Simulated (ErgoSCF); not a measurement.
**One shape, several levels: PH3Te (SMILES P[TeH])**

Wanted: a comparison of 4 runs (HF/STO-3G, HF/3-21G, B3LYP/STO-3G, B3P86/3-21G) of PH3Te. 

The results are computed with ErgoSCF 3.8.

3 further runs of the same task are left out: 2 that didn't finish, 1 set aside as unsound or not needed.

## (1) The molecule

PH3Te: 5 atoms, total charge 0, spin state singlet. As SMILES, `P[TeH]`. Geometry: a GFN2-xTB relaxation, a rough one for these elements and not checked as a minimum. This is one conformer, not always the lowest.

Bond lengths: P1–Te2 2.433 Å, P1–H3 1.387 Å, P1–H4 1.387 Å, Te2–H5 1.639 Å. Angles: P1–Te2–H5 89.6°, Te2–P1–H3 96.0°, Te2–P1–H4 97.0°, H3–P1–H4 91.4°.

## (2) The energy at HF/STO-3G (run 1)

Input file job.ego:

```
# H3PTe
set_nthreads(1)
molecule_inline
P   -1.46756131  -0.88724531  -0.13245090
Te   2.30656191   1.72324125   0.15454180
H   -1.47629184  -1.63242102   2.37967542
H   -0.26779309  -3.10302478  -0.85404282
H    0.90508433   3.89946876  -1.54770459
EOF
scf.use_diagonalization = 1
charge = 0
scf.output_mulliken_pop = 1
tmpdir = "."
basis = "STO-3G"
scf.max_number_of_iterations = 120
run "HF"
```

The basis set STO-3G is read from a file made from the Basis Set Exchange's data (not shown).

Run with:

```
$ ergo job.ego
```

Log:

```text
[...]
INSC SCF_general constructor, number of basis functions: 39
[...]
INSC Energy   1 =      -7096.24100226639
[...]
INDE E_LUMO =          0.26208338955
[...]
INSC Energy  15 =      -6885.79264656212  ( diff     -0.000000000025466 )
[...]
RESC CONVERGED after  15 iterations.
RESC FINAL ENERGY:      -6885.79264656212
[...]
INSC SCF: dipole_moment_x [atomic units] =      -0.57334482
INSC SCF: dipole_moment_y [atomic units] =      -0.27992796
INSC SCF: dipole_moment_z [atomic units] =      -0.12347434
[...]
```

Run time: 5.4 s. Hardware: 1 thread of Arm Neoverse V2, shared host; peak memory 0.26 GiB.

## (3) A single-point energy at HF/3-21G (run 2)

Input file input.ego:

```
# single point, H3PTe
set_nthreads("env")
scf.use_diagonalization = 1
charge = 0
scf.output_mulliken_pop = 1
tmpdir = "."
scf.max_number_of_iterations = 120
basis = "3-21G"
molecule_inline Angstrom
P     -0.776600    -0.469510    -0.070090
Te     1.220580     0.911900     0.081780
H     -0.781220    -0.863840     1.259270
H     -0.141710    -1.642050    -0.451940
H      0.478950     2.063510    -0.819010
EOF
run "HF"
```

The basis set 3-21G is read from a file made from the Basis Set Exchange's data (not shown).

Run with:

```
$ ergo < input.ego
```

Log:

```text
[...]
INSC SCF_general constructor, number of basis functions: 50
[...]
INSC Energy   1 =      -5855.15870867919
[...]
INDE E_LUMO =          0.06893339077
[...]
INSC Energy  17 =      -6923.40519443465  ( diff     -0.000000000021828 )
[...]
RESC CONVERGED after  17 iterations.
RESC FINAL ENERGY:      -6923.40519443465
[...]
INSC SCF: dipole_moment_x [atomic units] =       0.09028495
INSC SCF: dipole_moment_y [atomic units] =      -0.21515742
INSC SCF: dipole_moment_z [atomic units] =       0.11500163
[...]
```

Wall time 7.5 s (1 thread of Arm Neoverse V2, shared host); peak memory 0.26 GiB.

Run 3 isn't shown in full; the table further down has it.

## (4) A single-point energy at B3P86/3-21G (run 4)

Input file input.ego:

```
# single point, H3PTe
set_nthreads(1)
molecule_inline Angstrom
P     -0.776600    -0.469510    -0.070090
Te     1.220580     0.911900     0.081780
H     -0.781220    -0.863840     1.259270
H     -0.141710    -1.642050    -0.451940
H      0.478950     2.063510    -0.819010
EOF
scf.output_mulliken_pop = 1
tmpdir = "."
XC.angint = 17
XC.type = "LMG"
scf.use_diagonalization = 1
scf.max_number_of_iterations = 67
basis = "3-21G"
run "B3P86-G"
```

The basis set 3-21G is read from a file made from the Basis Set Exchange's data (not shown).

Run with:

```
$ ergo input.ego
```

Log:

```text
[...]
INDF Weighted mixed functional:
[...]
INSC Energy   1 =      -5867.12964711207
[...]
INDE E_LUMO =         -0.07102713024
[...]
INSC Energy  16 =      -6928.43922506562  ( diff      0.000000000003638 )
[...]
RESC CONVERGED after  16 iterations.
RESC FINAL ENERGY:      -6928.43922506562
[...]
INSC SCF: dipole_moment_x [atomic units] =       0.10581018
INSC SCF: dipole_moment_y [atomic units] =      -0.22549851
INSC SCF: dipole_moment_z [atomic units] =       0.12938187
[...]
```

Wall time 7.8 s (1 thread of Arm Neoverse V2, shared host); peak memory 0.26 GiB.

## (5) All runs side by side

```
run         level  integration grid  radint   energy (Eh)  dipole moment (D)  wall time
  1     HF/STO-3G                 –       –  -6885.792647               1.65      5.4 s
  2      HF/3-21G                 –       –  -6923.405194               0.66      7.5 s
  3  B3LYP/STO-3G             Turbo   1e-11  -6888.530695               1.58      7.5 s
  4   B3P86/3-21G               LMG       –  -6928.439225               0.71      7.8 s
```

## (6) Outcome

| quantity | value |
| --- | --- |
| run 4: total energy | -6928.43923 Eh |
| run 4: dipole moment | 0.71 D |

The dipole moment (its size) runs from 0.66 D (HF/3-21G) to 1.65 D (HF/STO-3G). Totals of different functionals can't be ranked against each other. In runs 1, 3 the basis is minimal, so the values are rough. In runs 1, 2, 3, 4 relativity is left out where basis or elements ask for it. All runs together took 28 s, the longest 7.8 s.
